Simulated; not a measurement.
# ScGa2AsP2: from a guess to a relaxed structure

The task: take a trial cell of ScGa2AsP2 to zero force and stress.

Computed with an electronic-structure code (DFT PBE, scalar-relativistic, plane waves, PAW, unless a step's input says otherwise).

## Step 1: The starting structure

It takes space group P4/mmm (No. 123, tetragonal). Conventional cell: a = 4.539 Å, b = 4.539 Å, c = 6.095 Å, α = 90.00°, β = 90.00°, γ = 90.00°. Around Sc (site symmetry 4/mmm) lie 2 As at 3.05 Å. Ga (site symmetry 4mm) has 4 P at 2.75 Å and 2 Ga at 3.00 to 3.10 Å in its first shell of neighbours. P (site symmetry mmm) has 2 As at 2.27 Å and 4 Ga at 2.75 Å in its first shell of neighbours. As (site symmetry 4/mmm) is surrounded by 4 P at 2.27 Å and 2 Sc at 3.05 Å.

As a file:

```cif
data_structure
_symmetry_space_group_name_H-M 'P4/mmm'
_symmetry_Int_Tables_number 123
_cell_length_a 4.5387
_cell_length_b 4.5387
_cell_length_c 6.0954
_cell_angle_alpha 90.000
_cell_angle_beta 90.000
_cell_angle_gamma 90.000
_cell_volume 125.57
loop_
_atom_site_label
_atom_site_type_symbol
_atom_site_symmetry_multiplicity
_atom_site_Wyckoff_symbol
_atom_site_fract_x
_atom_site_fract_y
_atom_site_fract_z
_atom_site_occupancy
Sc1 Sc 1 b 0.00000 0.00000 0.50000 1
Ga1 Ga 2 h 0.50000 0.50000 0.74577 1
P1 P 2 f 0.50000 0.00000 0.00000 1
As1 As 1 a 0.00000 0.00000 0.00000 1
```

A structure generator made this guess: species swapped into a database cell of LaAl2BRu2 (P4/mmm, No. 123), with Sc on the La sites, Ga on the Al sites, As on the B sites and P on the Ru sites. Its size is a rough estimate.

## Step 2: Probe: one point on a coarse mesh

input.yaml

```yaml
crystal:
  lattice:
    - [4.53873666, 0.0, 0.0]
    - [0.0, 4.53873666, 0.0]
    - [0.0, 0.0, 6.09542289]
  atoms:
    - { symbol: Sc, position: [0.0, 0.0, 0.5] }
    - { symbol: Ga, position: [0.5, 0.5, 0.74576998] }
    - { symbol: Ga, position: [0.5, 0.5, 0.25423002] }
    - { symbol: P, position: [0.5, 0.0, 0.0] }
    - { symbol: P, position: [0.0, 0.5, 0.0] }
    - { symbol: As, position: [0.0, 0.0, 0.0] }
basis:
  ecutwfc: 420
kpoints:
  mp_grid: { grid: [4, 4, 4] }
hamiltonian:
  xc: pbe
scf:
  occupations: { method: gaussian, width: 0.1 }
  lower_state_search: "off"
output:
  forces: true
  stress: true
  eigenvalues: true
```

On the command line:

```bash
> dft run input.yaml --threads 1 --pin off --max-ram 2560MiB --backend cpu --events-out ev --progress --plain --runs-dir out
```

Output, cut to the lines that bear on the results:

```text
[...]
SCF converged after 8 iterations
Free energy (F): -16067.117855 eV
[...]
E sigma→0 (E₀):  -16067.102481 eV
Entropy (-TS):   -0.030748 eV (-5.125 meV/atom)
Fermi energy:    9.069518 eV
[...]
--- Forces (eV/Å), atoms counted from 1 ---
  atom   1  Sc    -0.00000000     0.00000000     0.00000000
  atom   2  Ga     0.00000000     0.00000000    -0.48087396
  atom   3  Ga     0.00000000     0.00000000     0.48087396
  atom   4  P      0.00000000    -0.00000000     0.00000000
  atom   5  P      0.00000000     0.00000000     0.00000000
  atom   6  As    -0.00000000     0.00000000     0.00000000
[...]
--- Stress (GPa, compression-positive) ---
        6.091490       0.000000       0.000000
        0.000000       6.091490       0.000000
        0.000000       0.000000      -6.942984
  P = ⅓ Tr σ = 1.7467 GPa (17.467 kbar)
--- Band table (eV; the first three rows and the last of 18) ---
[...]
```

It took 12 s on 1 thread of Intel Xeon at 2.50GHz (Skylake/Cascade Lake), shared host; peak memory 0.46 GiB.

The probe gives pressure 1.7 GPa, largest force 0.48 eV/Å, gap on this mesh none (metal). A guess like this is first relaxed loosely on the coarse mesh.

## Step 3: Coarse relaxation

Edit input.yaml of step 2 so:

```diff
@@ -25 +25,6 @@
   eigenvalues: true
+relax:
+  adjacent_minimum: "off"
+  f_tol: 0.04
+  max_steps: 70
+  cell: { stress_tol: 0.4 }
```

On the command line:

```bash
> dft run input.yaml --threads 1 --pin off --max-ram 2560MiB --backend cpu --events-out ev --progress --plain --runs-dir out
```

Output:

```text
Warning: RAYON_NUM_THREADS=1 ignored (pool sized by the plan → 1); use --threads N
Engine: dft, x86_64-unknown-linux-gnu
Pseudopotentials: kind: paw
Pseudopotential: Sc, paw, valence charge 11, recommended cutoff 420 eV (normal), Sc.paw
Pseudopotential: Ga, paw, valence charge 13, recommended cutoff 420 eV (normal), Ga.paw
Pseudopotential: P, paw, valence charge 5, recommended cutoff 420 eV (normal), P.paw
Pseudopotential: As, paw, valence charge 15, recommended cutoff 420 eV (normal), As.paw
Functional definition: PBE
  parameter kappa = 0.804
  parameter beta = 0.06672455060314922
  exchange = pbe_x(kappa = kappa, mu = beta*pi^2/3)
  correlation = pbe_c(beta = beta)
Crystal: 6 atoms, lattice volume = 125.567 Å³
Basis set: ecut = 420 eV, 2453 PW (Γ), exchange–correlation on 64×64×90 points (8 copies of the dense FFT grid, shifted against one another)
Bands: 38, of which v1, the nominal top of the filled ones, is band 31 counted from 1 (30 counted from 0)
Symmetry: 16 space group operations
Space group: P4/mmm (ITA 123), of the structure as read, at distance tolerance 5.0e-5 Å
k-points: 18 of 64
Non-local potential: Sc, projectors of the file, l = 0: 3, l = 1: 2, l = 2: 3, l = 3: 1
Non-local potential: Ga, projectors of the file, l = 0: 2, l = 1: 2, l = 2: 3, l = 3: 1
Non-local potential: P, projectors of the file, l = 0: 2, l = 1: 2, l = 2: 2
Non-local potential: As, projectors of the file, l = 0: 2, l = 1: 2, l = 2: 3, l = 3: 1
PAW form: soft (Blöchl's): semilocal exchange-correlation on the pseudo side does not see the compensation charge
PAW one-centre angular grid: Sc, 590 points (default); XC on 64 Gauss nodes
PAW one-centre angular grid: Ga, 590 points (default); XC on 64 Gauss nodes
PAW one-centre angular grid: P, 110 points (default); XC on 64 Gauss nodes
PAW one-centre angular grid: As, 590 points (default); XC on 64 Gauss nodes
Initial density: superposition of atomic densities (neutral atoms: chi_scale 0, normalization atom), corrected by the library's trained network
Initial wavefunctions: pseudopotential atomic-orbital guess
Functional: x = pbe(κ = 0.804, μ = 0.2195149727645171), c = pbe(β = 0.06672455060314922)
SCF iter   1: F=—  HF=-16067.147700 eV  |F-HF|=—  |Δ(HF+E_count)|=         —  Δρ=5.63e-3  dr2=1.09e-1  ethr=1.77e-3  ⟨swp⟩=7.1  Hψ=2991  notcnv=0
preconditioner: auto → Kerker (q_TF=auto, 2.426 Å⁻¹)  [metal: Δε(μ)=0.015 eV  Ē_g=10.848 eV  σ=0.100 eV  W_gap=0.08  n_scr=28 (ndim 8)  ℏωp=22.0 eV  f_vac=0.000  D(μ)=5.78/eV (n_scr^D=48)]
SCF iter   2: F=—  HF=-16067.129145 eV  |F-HF|=—  |Δ(HF+E_count)|=   1.86e-2  Δρ=3.32e-3  dr2=4.45e-2  ethr=1.76e-4  ⟨swp⟩=1.9  Hψ=885  notcnv=0  defer=3
SCF iter   3: F=—  HF=-16067.118691 eV  |F-HF|=—  |Δ(HF+E_count)|=   1.05e-2  Δρ=8.28e-4  dr2=1.94e-3  ethr=7.17e-5  ⟨swp⟩=2.0  Hψ=860  notcnv=0  defer=3
SCF iter   4: F=—  HF=-16067.117943 eV  |F-HF|=—  |Δ(HF+E_count)|=   7.49e-4  Δρ=4.00e-4  dr2=2.30e-4  ethr=3.12e-6  ⟨swp⟩=2.3  Hψ=1215  notcnv=0  defer=3
SCF iter   5: F=—  HF=-16067.117906 eV  |F-HF|=—  |Δ(HF+E_count)|=   3.70e-5  Δρ=1.55e-4  dr2=3.99e-5  ethr=3.71e-7  ⟨swp⟩=2.1  Hψ=1082  notcnv=0  defer=3
SCF iter   6: F=—  HF=-16067.117857 eV  |F-HF|=—  |Δ(HF+E_count)|=   4.91e-5  Δρ=7.04e-5  dr2=8.85e-6  ethr=6.44e-8  ⟨swp⟩=2.0  Hψ=1071  notcnv=0  defer=13
SCF iter   7: F=—  HF=-16067.117855 eV  |F-HF|=—  |Δ(HF+E_count)|=   1.42e-6  Δρ=2.69e-5  dr2=1.65e-6  ethr=1.43e-8  ⟨swp⟩=2.0  Hψ=1207  notcnv=0  defer=14
SCF iter   8: F=-16067.117855 eV  HF=-16067.117855 eV  |F-HF|=1.52e-8  |Δ(HF+E_count)|=   2.22e-7  Δρ=6.73e-6  dr2=9.35e-8  ethr=1.61e-10  ⟨swp⟩=9.3  Hψ=3476  notcnv=0
SCF 1 converged in 8 iterations: F = -16067.117855 eV  dr2 = 9.35e-8
relax step   1: F+E_penalty+E_count = -16067.11785509 eV  Δ(F+E_penalty+E_count) = +0.000e0 eV  max|allowed force component| = 4.809e-1 eV/Å  Δτ_max = 0.0000 Å  P = +1.747 GPa  Ω = 125.567 Å³  (8 SCF iters, dr2 threshold 1.00e-7 eV, accepted)
Crystal: 6 atoms, lattice volume = 123.986 Å³
Basis set: ecut = 420 eV, 2411 PW (Γ), exchange–correlation on 64×64×90 points (8 copies of the dense FFT grid, shifted against one another)
Initial density: handed on by an earlier stage of this run
Initial wavefunctions: those handed on with the density
iter 1 solved again at ethr=8.88e-5 eV; its pass at ethr=3.10e-3 eV (dr2=5.50e-2 eV) is discarded
SCF iter   1: F=—  HF=-16067.562460 eV  |F-HF|=—  |Δ(HF+E_count)|=         —  Δρ=6.23e-3  dr2=5.54e-2  ethr=8.88e-5  ⟨swp⟩=1.3  Hψ=3995  notcnv=0
preconditioner: auto → Kerker (q_TF=auto, 2.431 Å⁻¹)  [metal: Δε(μ)=0.054 eV  Ē_g=10.764 eV  σ=0.100 eV  W_gap=0.30  n_scr=28 (ndim 8)  ℏωp=22.1 eV  f_vac=0.000  D(μ)=7.58/eV (n_scr^D=82)]
SCF iter   2: F=—  HF=-16067.554398 eV  |F-HF|=—  |Δ(HF+E_count)|=   8.06e-3  Δρ=3.55e-3  dr2=2.00e-2  ethr=8.88e-5  ⟨swp⟩=1.0  Hψ=684  notcnv=0
SCF iter   3: F=—  HF=-16067.550842 eV  |F-HF|=—  |Δ(HF+E_count)|=   3.56e-3  Δρ=6.02e-4  dr2=5.79e-4  ethr=3.22e-5  ⟨swp⟩=2.1  Hψ=913  notcnv=0
SCF iter   4: F=—  HF=-16067.550922 eV  |F-HF|=—  |Δ(HF+E_count)|=   8.00e-5  Δρ=3.48e-4  dr2=1.58e-4  ethr=9.34e-7  ⟨swp⟩=2.4  Hψ=1337  notcnv=0
SCF iter   5: F=—  HF=-16067.550833 eV  |F-HF|=—  |Δ(HF+E_count)|=   8.92e-5  Δρ=1.20e-4  dr2=3.02e-5  ethr=2.55e-7  ⟨swp⟩=2.6  Hψ=1388  notcnv=0
SCF iter   6: F=—  HF=-16067.550830 eV  |F-HF|=—  |Δ(HF+E_count)|=   2.91e-6  Δρ=4.40e-5  dr2=4.34e-6  ethr=4.87e-8  ⟨swp⟩=2.1  Hψ=1084  notcnv=0
SCF iter   7: F=—  HF=-16067.550831 eV  |F-HF|=—  |Δ(HF+E_count)|=   4.84e-7  Δρ=1.87e-5  dr2=7.14e-7  ethr=7.00e-9  ⟨swp⟩=2.0  Hψ=1214  notcnv=0
SCF iter   8: F=-16067.550830 eV  HF=-16067.550831 eV  |F-HF|=1.03e-7  |Δ(HF+E_count)|=   3.65e-8  Δρ=6.66e-6  dr2=8.41e-8  ethr=9.68e-10  ⟨swp⟩=6.9  Hψ=3470  notcnv=0
SCF 2 converged in 8 iterations: F = -16067.550830 eV  dr2 = 8.41e-8
relax step   2: F+E_penalty+E_count = -16067.55083040 eV  Δ(F+E_penalty+E_count) = -4.330e-1 eV  max|allowed force component| = 1.543e-1 eV/Å  Δτ_max = 0.0807 Å  P = +0.472 GPa  Ω = 123.986 Å³  energy of the carried Pulay correction = +3.137e-4 eV  (8 SCF iters, dr2 threshold 6.00e-7 eV, accepted)
Crystal: 6 atoms, lattice volume = 121.514 Å³
Basis set: ecut = 420 eV, 2347 PW (Γ), exchange–correlation on 64×64×90 points (8 copies of the dense FFT grid, shifted against one another)
iter 1 solved again at ethr=1.98e-4 eV; its pass at ethr=3.10e-3 eV (dr2=1.22e-1 eV) is discarded
SCF iter   1: F=—  HF=-16067.909186 eV  |F-HF|=—  |Δ(HF+E_count)|=         —  Δρ=6.11e-3  dr2=1.23e-1  ethr=1.98e-4  ⟨swp⟩=1.6  Hψ=4367  notcnv=0
preconditioner: auto → Kerker (q_TF=auto, 2.439 Å⁻¹)  [metal: Δε(μ)=0.011 eV  Ē_g=10.874 eV  σ=0.100 eV  W_gap=0.06  n_scr=28 (ndim 8)  ℏωp=22.3 eV  f_vac=0.000  D(μ)=6.43/eV (n_scr^D=64)]
SCF iter   2: F=—  HF=-16067.890958 eV  |F-HF|=—  |Δ(HF+E_count)|=   1.82e-2  Δρ=3.90e-3  dr2=5.31e-2  ethr=1.98e-4  ⟨swp⟩=1.3  Hψ=773  notcnv=0
SCF iter   3: F=—  HF=-16067.879367 eV  |F-HF|=—  |Δ(HF+E_count)|=   1.16e-2  Δρ=8.74e-4  dr2=1.02e-3  ethr=8.56e-5  ⟨swp⟩=2.1  Hψ=976  notcnv=0
SCF iter   4: F=—  HF=-16067.878984 eV  |F-HF|=—  |Δ(HF+E_count)|=   3.83e-4  Δρ=5.45e-4  dr2=4.28e-4  ethr=1.65e-6  ⟨swp⟩=2.8  Hψ=1372  notcnv=0
SCF iter   5: F=—  HF=-16067.878927 eV  |F-HF|=—  |Δ(HF+E_count)|=   5.68e-5  Δρ=2.10e-4  dr2=8.66e-5  ethr=6.90e-7  ⟨swp⟩=2.1  Hψ=1085  notcnv=0
SCF iter   6: F=—  HF=-16067.878912 eV  |F-HF|=—  |Δ(HF+E_count)|=   1.54e-5  Δρ=9.63e-5  dr2=2.68e-5  ethr=1.40e-7  ⟨swp⟩=2.0  Hψ=1074  notcnv=0
SCF iter   7: F=—  HF=-16067.878911 eV  |F-HF|=—  |Δ(HF+E_count)|=   3.85e-7  Δρ=4.09e-5  dr2=3.32e-6  ethr=4.32e-8  ⟨swp⟩=2.0  Hψ=1219  notcnv=0
SCF iter   8: F=-16067.878912 eV  HF=-16067.878912 eV  |F-HF|=2.21e-8  |Δ(HF+E_count)|=   3.50e-7  Δρ=1.02e-5  dr2=1.70e-7  ethr=9.68e-10  ⟨swp⟩=8.3  Hψ=3719  notcnv=0
SCF 3 converged in 8 iterations: F = -16067.878912 eV  dr2 = 1.70e-7
relax step   3: F+E_penalty+E_count = -16067.87891172 eV  Δ(F+E_penalty+E_count) = -3.281e-1 eV  max|allowed force component| = 3.285e-1 eV/Å  Δτ_max = 0.0162 Å  P = +0.772 GPa  Ω = 121.514 Å³  energy of the carried Pulay correction = +8.122e-4 eV  (8 SCF iters, dr2 threshold 6.00e-7 eV, accepted)
[... 14 lines left out ...]
relax step   4: F+E_penalty+E_count = -16068.11010844 eV  Δ(F+E_penalty+E_count) = -2.312e-1 eV  max|allowed force component| = 1.425e-1 eV/Å  Δτ_max = 0.0809 Å  P = +1.723 GPa  Ω = 121.155 Å³  energy of the carried Pulay correction = +8.853e-4 eV  (9 SCF iters, dr2 threshold 6.00e-7 eV, accepted)
[... 12 lines left out ...]
relax step   5: F+E_penalty+E_count = -16068.14207271 eV  Δ(F+E_penalty+E_count) = -3.196e-2 eV  max|allowed force component| = 8.131e-2 eV/Å  Δτ_max = 0.0063 Å  P = +0.663 GPa  Ω = 123.827 Å³  energy of the carried Pulay correction = +3.454e-4 eV  (7 SCF iters, dr2 threshold 6.00e-7 eV, accepted)
[... 13 lines left out ...]
relax step   6: F+E_penalty+E_count = -16068.10268649 eV  Δ(F+E_penalty+E_count) = +3.939e-2 eV  max|allowed force component| = 9.351e-1 eV/Å  Δτ_max = 0.0438 Å  P = +1.226 GPa  Ω = 124.932 Å³  energy of the carried Pulay correction = +1.254e-4 eV  (8 SCF iters, dr2 threshold 6.00e-7 eV, rejected (line search))
[... 15 lines left out ...]
relax step   7: F+E_penalty+E_count = -16068.15769065 eV  Δ(F+E_penalty+E_count) = -1.562e-2 eV  max|allowed force component| = 1.519e-2 eV/Å  Δτ_max = 0.0058 Å  P = +0.175 GPa  Ω = 125.770 Å³  energy of the carried Pulay correction = -4.014e-5 eV  (10 SCF iters, accepted)
[... 13 lines left out ...]
relax step   8: F+E_penalty+E_count = -16068.16415264 eV  Δ(F+E_penalty+E_count) = -6.462e-3 eV  max|allowed force component| = 1.561e-2 eV/Å  Δτ_max = 0.0178 Å  P = +0.136 GPa  Ω = 127.777 Å³  energy of the carried Pulay correction = -4.321e-4 eV  (8 SCF iters, dr2 threshold 6.00e-7 eV, accepted)
[... 11 lines left out ...]
relax step   9: F+E_penalty+E_count = -16068.16474426 eV  Δ(F+E_penalty+E_count) = -5.916e-4 eV  max|allowed force component| = 2.256e-3 eV/Å  Δτ_max = 0.0012 Å  P = -0.008 GPa  Ω = 127.801 Å³  energy of the carried Pulay correction = -4.367e-4 eV  (6 SCF iters, dr2 threshold 4.39e-7 eV, accepted)
Basis set: ecut = 420 eV, 2525 PW (Γ), exchange–correlation on 72×72×72 points (8 copies of the dense FFT grid, shifted against one another)
Initial wavefunctions: pseudopotential atomic-orbital guess (no wavefunctions were taken with the density)
iter 1 solved again at ethr=1.15e-7 eV; its pass at ethr=3.10e-3 eV (dr2=7.15e-5 eV) is discarded
SCF iter   1: F=—  HF=-16068.162076 eV  |F-HF|=—  |Δ(HF+E_count)|=         —  Δρ=1.24e-3  dr2=7.63e-5  ethr=1.15e-7  ⟨swp⟩=4.2  Hψ=4722  notcnv=0
preconditioner: auto → Kerker (q_TF=auto, 2.418 Å⁻¹)  [metal: Δε(μ)=0.008 eV  Ē_g=10.938 eV  σ=0.100 eV  W_gap=0.05  n_scr=26 (ndim 8)  ℏωp=21.8 eV  f_vac=0.000  D(μ)=7.13/eV (n_scr^D=80)]
SCF iter   2: F=—  HF=-16068.171572 eV  |F-HF|=—  |Δ(HF+E_count)|=   9.50e-3  Δρ=6.36e-4  dr2=2.07e-5  ethr=1.15e-7  ⟨swp⟩=2.0  Hψ=1098  notcnv=0
SCF iter   3: F=—  HF=-16068.174542 eV  |F-HF|=—  |Δ(HF+E_count)|=   2.97e-3  Δρ=1.89e-4  dr2=2.46e-6  ethr=3.33e-8  ⟨swp⟩=2.0  Hψ=1098  notcnv=0
SCF iter   4: F=—  HF=-16068.174824 eV  |F-HF|=—  |Δ(HF+E_count)|=   2.82e-4  Δρ=1.79e-5  dr2=4.02e-7  ethr=3.96e-9  ⟨swp⟩=2.0  Hψ=1097  notcnv=0
SCF iter   5: F=—  HF=-16068.174824 eV  |F-HF|=—  |Δ(HF+E_count)|=   2.98e-7  Δρ=5.58e-6  dr2=1.04e-7  ethr=6.49e-10  ⟨swp⟩=2.0  Hψ=1073  notcnv=0
SCF iter   6: F=—  HF=-16068.174824 eV  |F-HF|=—  |Δ(HF+E_count)|=   7.48e-9  Δρ=2.93e-6  dr2=2.70e-8  ethr=1.68e-10  ⟨swp⟩=2.2  Hψ=1211  notcnv=0
SCF iter   7: F=—  HF=-16068.174824 eV  |F-HF|=—  |Δ(HF+E_count)|=  2.78e-10  Δρ=1.61e-6  dr2=4.95e-9  ethr=4.35e-11  ⟨swp⟩=2.1  Hψ=1229  notcnv=0
SCF iter   8: F=-16068.174824 eV  HF=-16068.174824 eV  |F-HF|=2.55e-10  |Δ(HF+E_count)|=   1.09e-8  Δρ=4.13e-7  dr2=2.50e-10  ethr=6.19e-12  ⟨swp⟩=5.3  Hψ=2410  notcnv=0
SCF 10 converged in 8 iterations: F = -16068.174824 eV  dr2 = 2.50e-10
relax step  10: F+E_penalty+E_count = -16068.17482442 eV  Δ(F+E_penalty+E_count) = -1.008e-2 eV  max|allowed force component| = 2.000e-3 eV/Å  Δτ_max = 0.0000 Å  P = +0.138 GPa  Ω = 127.801 Å³  stress off target by 2.09e-1 GPa  SCF on the basis re-selected at this cell (its energy is not comparable with the rows above)  (8 SCF iters)
basis re-selected at this cell: Δ(F+E_penalty+E_count) = -1.008e-2 eV, ΔP = +0.147 GPa vs the last step (what re-selecting the basis moved, of the pressure what is left beyond the Pulay correction that the steps carried, after the strain that the cell walked since its last selection, with what the two solves' SCF thresholds leave and, on support functions, any second-order correction that the steps lacked; it is no measure of the basis error at this ecutwfc). The dense FFT grid was sized anew with the basis: this SCF ran on 36×36×36 points, the steps before it on 32×32×45, so part of this shift can come from that change (see relax.cell in the input reference). This SCF's stress stands 2.09e-1 GPa from its target on what of the cell is left free (relax.cell.stress_tol is 4.00e-1 GPa) and its largest allowed force component is 2.00e-3 eV/Å (relax.f_tol is 4.00e-2 eV/Å): within both
SCF converged after 8 iterations
Free energy (F): -16068.174824 eV
Harris-Foulkes:  -16068.174824 eV  (|F-HF|=2.55e-10)
Internal energy: -16068.139152 eV  (E = F + TS)
E sigma→0 (E₀):  -16068.156988 eV
Entropy (-TS):   -0.035672 eV (-5.945 meV/atom)
Fermi energy:    8.752866 eV
--- Per-component energies (eV) ---
  E_band       = -516.902555
  E_kinetic    = 731.620923
  E_local      = -7243.882928  (includes V_loc(G=0)·N_el)
  E_nonlocal   = 326.733081
  E_hartree    = 3413.742280
  E_xc         = -443.624085
  E_vxc        = -444.298177  (∫ρ·V_xc dr)
  E_paw        = -7902.788724  (= ΣΔE_a)
  E_vpaw       = -714.560345  (= ΣTr[D̂ρ^β])
  E_aug_tail   = -0.000189  (compensation charges beyond the density's cutoff)
  E_ewald      = -4949.939511
  E_smearing   = -0.035672  (= −TS)
  E_closure    = -0.000000  (closes the sum)
  Σ components = -16068.174824   (vs F -16068.174824, Δ=0.00e0)
--- Forces (eV/Å), atoms counted from 1 ---
  atom   1  Sc     0.00000000     0.00000000     0.00000000
  atom   2  Ga     0.00000000     0.00000000    -0.00199983
  atom   3  Ga     0.00000000     0.00000000     0.00199983
  atom   4  P      0.00000000     0.00000000     0.00000000
  atom   5  P      0.00000000     0.00000000     0.00000000
  atom   6  As     0.00000000     0.00000000     0.00000000
  max |Σ_I F_I| component: 4.34e-19 eV/Å
--- Stress (GPa, compression-positive) ---
        0.208698       0.000000       0.000000
        0.000000       0.208698       0.000000
        0.000000       0.000000      -0.002305
  P = ⅓ Tr σ = 0.1384 GPa (1.384 kbar)
--- Band table (eV; the first three rows and the last of 18) ---
  k-point 0: bands = ["-42.0380", "-26.8056", "-26.7946", "-26.6939", "-26.6939", "-26.6817", "-20.7424", "-20.7424", "-20.5193", "-6.6759", "-6.4427", "-6.4427", "-6.3277", "-6.2881", "-6.2536", "-6.2419", "-6.1267", "-6.1267", "-6.0061", "-5.0063", "-0.6316", "-0.0536", "2.6299", "2.6299", "3.6115", "3.6825", "6.3616", "6.3616", "6.8419", "7.7207", "7.9551", "8.7659", "8.7659", "9.2143", "9.3140", "10.4046", "11.2713", "11.7980"]
  k-point 1: bands = ["-42.0378", "-26.8056", "-26.7946", "-26.6940", "-26.6940", "-26.6859", "-20.7419", "-20.7419", "-20.5161", "-6.5753", "-6.3986", "-6.3986", "-6.3182", "-6.2813", "-6.2627", "-6.2486", "-6.1752", "-6.1752", "-6.1016", "-4.8958", "-0.6052", "0.1811", "2.0011", "2.6286", "2.6286", "4.8992", "6.0247", "6.4453", "6.4453", "7.0875", "8.6186", "8.8882", "8.8882", "9.3889", "9.4816", "9.9008", "10.3345", "10.3345"]
  k-point 2: bands = ["-42.0376", "-26.8056", "-26.7945", "-26.6941", "-26.6941", "-26.6901", "-20.7414", "-20.7414", "-20.5129", "-6.3507", "-6.3209", "-6.3031", "-6.2920", "-6.2920", "-6.2862", "-6.2862", "-6.2774", "-6.2650", "-6.2649", "-4.7771", "-0.5782", "0.5388", "1.1918", "2.6256", "2.6256", "4.8161", "5.6432", "6.5985", "6.5985", "6.6817", "8.5738", "8.6270", "8.6270", "9.4707", "10.1784", "10.1784", "10.3331", "10.7960"]
  k-point 17: bands = ["-42.0375", "-26.8051", "-26.7946", "-26.6942", "-26.6942", "-26.6899", "-20.7425", "-20.7425", "-20.5124", "-6.3482", "-6.3175", "-6.3084", "-6.3084", "-6.2868", "-6.2868", "-6.2785", "-6.2729", "-6.2698", "-6.2670", "-2.9821", "-2.0789", "-2.0789", "0.6408", "2.3545", "4.5641", "5.0640", "5.0640", "8.0923", "8.3254", "8.3254", "8.8618", "9.4898", "9.7181", "9.8412", "9.9622", "10.6205", "10.6205", "11.1237"]
--- Relaxed structure (9 steps of the walk, 8 accepted, 1 SCFs on fresh bases) ---
  F+E_penalty+E_count = -16068.17482442 eV   max|allowed force component| = 2.000e-3 eV/Å   (the final SCF, on the basis selected at the relaxed cell)
  cell:  # Å, volume = 127.8010 Å³
    - [5.011460854415472, 2.7929994461283685e-33, 0.0]
    - [1.3964997230641842e-33, 5.011460854415472, 0.0]
    - [0.0, 0.0, 5.0886863984478525]
  atoms:
    - { symbol: Sc, position: [-1.9220624729751272e-35, 3.4877526009789417e-37, 0.5] }
    - { symbol: Ga, position: [0.5, 0.5, 0.7478574700786018] }
    - { symbol: Ga, position: [0.5, 0.5, 0.25214252992139824] }
    - { symbol: P, position: [0.5, -8.633050992517156e-38, -2.371620349785672e-20] }
    - { symbol: P, position: [-2.87929516702598e-35, 0.5, -2.371620349785672e-20] }
    - { symbol: As, position: [2.951122151283766e-35, 2.006321050662144e-36, -2.371620349785672e-20] }
```

Run time: 2.7 min. Hardware: 1 thread of Intel Xeon at 2.50GHz (Skylake/Cascade Lake), shared host; peak memory 0.49 GiB.

Relaxation path:

| step | E - E(step 1) (eV/cell) | largest force component (eV/Å) | pressure (GPa) | volume (Å³) |
| --- | --- | --- | --- | --- |
| 1 | 0.0000 | 0.4809 | 1.75 | 125.57 |
| 2 | -0.4330 | 0.1543 | 0.47 | 123.99 |
| 3 | -0.7611 | 0.3285 | 0.77 | 121.51 |
| 4 | -0.9923 | 0.1425 | 1.72 | 121.16 |
| 5 | -1.0242 | 0.0813 | 0.66 | 123.83 |
| 6 | -0.9848 | 0.9351 | 1.23 | 124.93 |
| 7 | -1.0398 | 0.0152 | 0.18 | 125.77 |
| 8 | -1.0463 | 0.0156 | 0.14 | 127.78 |
| 9 | -1.0469 | 0.0023 | -0.01 | 127.80 |
| 10 | -1.0570 | 0.0020 | 0.14 | 127.80 |

Step 1 is the start. Step 10 repeats the geometry before it on a plane-wave basis chosen anew for that cell, so its energy need not be comparable with the rows above. Step 6 was tried and not accepted.

|  | before | after | change |
| --- | --- | --- | --- |
| a (Å) | 4.539 | 5.011 | +10.4 % |
| b (Å) | 4.539 | 5.011 | +10.4 % |
| c (Å) | 6.095 | 5.089 | -16.5 % |
| volume (Å³/atom) | 20.93 | 21.30 | +1.8 % |
| shortest distance (Å) | 2.269 | 2.506 | +10.4 % |
| space group (0.01 Å) | P4/mmm | P4/mmm | same |

Forces and stress were held to the start's 16 operations: a distortion of lower symmetry was not tested.

[end of part 1 of 2]
